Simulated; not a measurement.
# IrRu2: further runs on a relaxed guess, part 2 of 2

Aim: for this structure of IrRu2, compute bands, density of states and charges, tighten the relaxation and test it by its phonons.

DFT PBE, scalar-relativistic, plane waves, PAW. Earlier steps stand in the parts before.

## (4) Relaxing to 0.001 eV/Å, on the response runs' mesh and smearing

Input file input.yaml:

```yaml
crystal:
  lattice:
    - [2.7304350849, 0.0, 0.0]
    - [-1.3652175424, 2.3646261469, 0.0]
    - [0.0, 0.0, 13.026853154]
  atoms:
    - { symbol: Ru, position: [0.3333333333, 0.6666666667, 0.9175624865] }
    - { symbol: Ru, position: [0.3333333333, 0.6666666667, 0.2457604222] }
    - { symbol: Ru, position: [0.6666666667, 0.3333333333, 0.0824375135] }
    - { symbol: Ru, position: [0.6666666667, 0.3333333333, 0.7542395778] }
    - { symbol: Ir, position: [0.3333333333, 0.6666666667, 0.5872951319] }
    - { symbol: Ir, position: [0.6666666667, 0.3333333333, 0.4127048681] }
basis:
  ecutwfc: 420
kpoints:
  mp_grid: { grid: [18, 18, 4] }
hamiltonian:
  xc: pbe
scf:
  occupations: { method: fermi_dirac, width: 0.15 }
output:
  forces: true
  stress: true
  eigenvalues: true
  write_density: true
  write_potential: true
  elf: true
  volumetric_format: npy
relax:
  adjacent_minimum: "off"
  f_tol: 0.001
  max_steps: 60
  cell: { stress_tol: 0.01 }
```

Run with:

```bash
> dft run input.yaml --threads 1 --pin off --max-ram 2560MiB --backend cpu --events-out ev --progress --plain --runs-dir out
```

Log, cut to the lines that bear on the results:

```text
Warning: RAYON_NUM_THREADS=1 ignored (pool sized by the plan → 1); use --threads N
band count auto-derived: 61 (N_el = 98.0; filled up to band 49; 59 by the electrons, moments and atoms)
[...]
Pseudopotentials: kind: paw
Pseudopotential: Ru, paw, valence charge 16, recommended cutoff 420 eV (normal), Ru.paw
Pseudopotential: Ir, paw, valence charge 17, recommended cutoff 420 eV (normal), Ir.paw
Functional definition: PBE
[...]
Crystal: 6 atoms, lattice volume = 84.107 Å³
Basis set: ecut = 420 eV, 1657 PW (Γ), exchange–correlation on 40×40×180 points (8 copies of the dense FFT grid, shifted against one another)
Bands: 61, of which v1, the nominal top of the filled ones, is band 49 counted from 1 (48 counted from 0)
Symmetry: 12 space group operations
Space group: P-3m1 (ITA 164), of the structure as read, at distance tolerance 4.4e-5 Å
k-points: 138 of 1296
[...]
--- Band table (eV; the first three rows and the last of 138) ---
[...]
--- Relaxed structure (5 steps of the walk, 4 accepted, 1 SCFs on fresh bases) ---
  F+E_penalty+E_count = -47385.65431726 eV   max|allowed force component| = 1.626e-5 eV/Å   (the final SCF, on the basis selected at the relaxed cell)
  cell:  # Å, volume = 84.2719 Å³
    - [2.732892887515808, -2.889343626506891e-11, 5.3332106463594444e-20]
    - [-1.3664464437328816, 2.366754666424945, 1.4570602452592576e-19]
    - [2.5444645183672013e-19, 9.496070859799478e-19, 13.028878124426114]
  atoms:
    - { symbol: Ru, position: [0.33333333333333326, 0.6666666666666666, 0.9174942015451807] }
    - { symbol: Ru, position: [0.33333333333333326, 0.6666666666666666, 0.24569544875026628] }
    - { symbol: Ru, position: [0.6666666666666666, 0.33333333333333337, 0.08250579845481938] }
    - { symbol: Ru, position: [0.6666666666666666, 0.33333333333333337, 0.7543045512497337] }
    - { symbol: Ir, position: [0.33333333333333326, 0.6666666666666666, 0.5871921152183569] }
    - { symbol: Ir, position: [0.6666666666666666, 0.33333333333333337, 0.4128078847816432] }
```

Run time: 5.5 min. Hardware: 1 thread of AMD EPYC (Zen 3), shared host; peak memory 0.77 GiB.

Step by step:

```csv
step,E - E(step 1) (eV/cell),largest force component (eV/Å),pressure (GPa),volume (Å³)
1,0.0000,0.0306,0.63,84.11
2,0.0005,0.0151,-0.93,84.52
3,-0.0004,0.0070,-0.02,84.28
4,-0.0004,0.0042,-0.01,84.27
5,-0.0004,0.0000,0.00,84.27
6,-0.0004,0.0000,0.00,84.27
```

Step 1 is the start. Step 6 repeats the geometry before it on a plane-wave basis chosen anew for that cell, so its energy need not be comparable with the rows above. Step 2 was tried and not accepted.

|  | before | after | change |
| --- | --- | --- | --- |
| a (Å) | 2.730 | 2.733 | +0.1 % |
| b (Å) | 2.730 | 2.733 | +0.1 % |
| c (Å) | 13.027 | 13.029 | 0.0 % |
| volume (Å³/atom) | 14.02 | 14.05 | +0.2 % |
| shortest distance (Å) | 2.648 | 2.648 | 0.0 % |
| space group (0.01 Å) | P-3m1 | P-3m1 | same |

Forces and stress were held to the start's 12 operations: a distortion of lower symmetry was not tested.

Density in a lattice plane of the grid's cell (edges 2.73 and 13.03 Å, at 0.333 of the third edge), which holds Ru and Ir.

Ten even steps from '0' (0.29 e/Å³) to '9' (9.90 e/Å³):
```
000000
010000
000000
000242
000696
000121
000000
010000
000000
000000
000363
000686
000010
000000
010000
000000
000000
000595
000474
000000
```
Columns run along the first of these edges and rows up along the second, over one cell in 6 and 20 even steps from the bottom left corner. Atoms in the plane (fractional): Ru at (0.67, 0.08), Ru at (0.67, 0.75), Ir at (0.67, 0.41).

ELF in the same plane.

Ten even steps from '0' (0.21) to '9' (0.68):
```
121121
242010
101111
010696
213919
010474
111101
253111
132111
101101
122898
223959
111343
000222
253010
000121
111121
212959
111998
101000
```
Columns run along the first of these edges and rows up along the second, over one cell in 6 and 20 even steps from the bottom left corner. Atoms in the plane (fractional): Ru at (0.67, 0.08), Ru at (0.67, 0.75), Ir at (0.67, 0.41).

Both are smooth fields of the valence electrons: close to the nuclei they are not physical.

## (5) Zone-centre modes

Input file input.yaml:

```yaml
crystal:
  lattice:
    - [2.7328928875, 0.0, 0.0]
    - [-1.3664464437, 2.3667546664, 0.0]
    - [0.0, 0.0, 13.0288781244]
  atoms:
    - { symbol: Ru, position: [0.3333333333, 0.6666666667, 0.9174942015] }
    - { symbol: Ru, position: [0.3333333333, 0.6666666667, 0.2456954488] }
    - { symbol: Ru, position: [0.6666666667, 0.3333333333, 0.0825057985] }
    - { symbol: Ru, position: [0.6666666667, 0.3333333333, 0.7543045512] }
    - { symbol: Ir, position: [0.3333333333, 0.6666666667, 0.5871921152] }
    - { symbol: Ir, position: [0.6666666667, 0.3333333333, 0.4128078848] }
basis:
  ecutwfc: 420
kpoints:
  mp_grid: { grid: [18, 18, 4] }
hamiltonian:
  xc: pbe
scf:
  occupations: { method: fermi_dirac, width: 0.15 }
output:
  eigenvalues: true
phonons:
  method: dfpt
  eigenvectors: true
```

Run with:

```bash
> dft run input.yaml --threads 1 --pin off --max-ram 2560MiB --backend cpu --events-out ev --progress --plain --runs-dir out
```

Log:

```text
Warning: RAYON_NUM_THREADS=1 ignored (pool sized by the plan → 1); use --threads N
band count auto-derived: 61 (N_el = 98.0; filled up to band 49; 59 by the electrons, moments and atoms)
[... 9 set-up lines as earlier in the session ...]
Crystal: 6 atoms, lattice volume = 84.272 Å³
Basis set: ecut = 420 eV, 1657 PW (Γ), exchange–correlation on 40×40×180 points (8 copies of the dense FFT grid, shifted against one another)
Bands: 61, of which v1, the nominal top of the filled ones, is band 49 counted from 1 (48 counted from 0)
[... 1 set-up line as earlier in the session ...]
k-points: 353 of 1296 (irreducible under 2 space group operations, time reversal used)
[... 8 set-up lines as earlier in the session ...]
SCF iter   1: F=—  HF=-47385.653708 eV  |F-HF|=—  |Δ(HF+E_count)|=         —  Δρ=1.04e-2  dr2=7.99e-1  ethr=1.77e-3  ⟨swp⟩=5.2  Hψ=68595  notcnv=0  defer=37
preconditioner: auto → Kerker (q_TF=auto, 2.798 Å⁻¹)  [metal: Δε(μ)=0.004 eV  Ē_g=6.408 eV  σ=0.150 eV  W_gap=0.01  n_scr=28 (ndim 8)  ℏωp=28.6 eV  f_vac=0.000  D(μ)=5.38/eV (n_scr^D=68)]
SCF iter   2: F=—  HF=-47385.656213 eV  |F-HF|=—  |Δ(HF+E_count)|=   2.50e-3  Δρ=5.90e-3  dr2=3.14e-1  ethr=8.15e-4  ⟨swp⟩=1.0  Hψ=25063  notcnv=0  defer=37
SCF iter   3: F=—  HF=-47385.654735 eV  |F-HF|=—  |Δ(HF+E_count)|=   1.48e-3  Δρ=7.66e-4  dr2=8.88e-3  ethr=3.20e-4  ⟨swp⟩=1.0  Hψ=21455  notcnv=0  defer=37
SCF iter   4: F=—  HF=-47385.654332 eV  |F-HF|=—  |Δ(HF+E_count)|=   4.03e-4  Δρ=2.82e-4  dr2=1.01e-3  ethr=9.06e-6  ⟨swp⟩=1.0  Hψ=21455  notcnv=0  defer=37
SCF iter   5: F=—  HF=-47385.654313 eV  |F-HF|=—  |Δ(HF+E_count)|=   1.86e-5  Δρ=1.07e-4  dr2=8.62e-6  ethr=1.03e-6  ⟨swp⟩=1.0  Hψ=21455  notcnv=0  defer=37
SCF iter   6: F=—  HF=-47385.654317 eV  |F-HF|=—  |Δ(HF+E_count)|=   4.01e-6  Δρ=2.61e-5  dr2=7.21e-7  ethr=8.80e-9  ⟨swp⟩=2.0  Hψ=38175  notcnv=0  defer=37
SCF iter   7: F=—  HF=-47385.654317 eV  |F-HF|=—  |Δ(HF+E_count)|=   2.35e-8  Δρ=6.07e-6  dr2=3.37e-8  ethr=7.36e-10  ⟨swp⟩=2.0  Hψ=33029  notcnv=0  defer=37
SCF iter   8: F=—  HF=-47385.654317 eV  |F-HF|=—  |Δ(HF+E_count)|=  9.31e-10  Δρ=1.42e-6  dr2=3.27e-9  ethr=3.43e-11  ⟨swp⟩=1.9  Hψ=27319  notcnv=0  defer=37
SCF iter   9: F=—  HF=-47385.654317 eV  |F-HF|=—  |Δ(HF+E_count)|=  2.04e-10  Δρ=2.80e-7  dr2=1.83e-10  ethr=3.34e-12  ⟨swp⟩=1.8  Hψ=22559  notcnv=0  defer=37
SCF iter  10: F=-47385.654317 eV  HF=-47385.654317 eV  |F-HF|=7.28e-12  |Δ(HF+E_count)|=  1.46e-11  Δρ=5.46e-8  dr2=1.59e-12  ethr=1.00e-12  ⟨swp⟩=5.0  Hψ=97462  notcnv=0
SCF 1 converged in 10 iterations: F = -47385.654317 eV  dr2 = 1.59e-12
DFPT response loops at Γ: preconditioner auto → Kerker (q_TF=auto, 2.798 Å⁻¹) (partly filled bands, converged f_vac=0.000); β = 1.00, the filter's whole step (`scf.mixing.beta` (0.50) is not read by the response loops under this deck's `scf.mixing.preconditioner`; to damp them name `kerker` or `kerker_dos`, under which they read `scf.mixing.beta`, and type it under 1.00, their step now; both keys bind the ground state too); Broyden in place of MSR1
the run's response loops start from zero, take more passes and end by a threshold: the memory limit or budget leaves too little room for the subspace of the ground state's own states beside the solves, or none could be made (phonons.method)
```

Run time: 21 min. Hardware: 1 thread of AMD EPYC (Zen 3), shared host.

Time ran out before the run ended; nothing from it is used below.

## (6) Summary of results

This closing draws on all 2 parts.

```
                 quantity                          value
                      gap                   none (metal)
states at the Fermi level           5.04 per eV per cell
            Bader charges  Ru +0.01 to +0.11, Ir -0.12 e
```

What this shows: There is no gap at this level. Of the projected weight within 0.25 eV of the Fermi level, the largest part is Ru 4d (62 %) and Ir 5d (35 %). Charge transfer between the atoms is small (Bader charges up to 0.1 e). These runs have no spin-orbit coupling; with Ir it would split and shift bands.
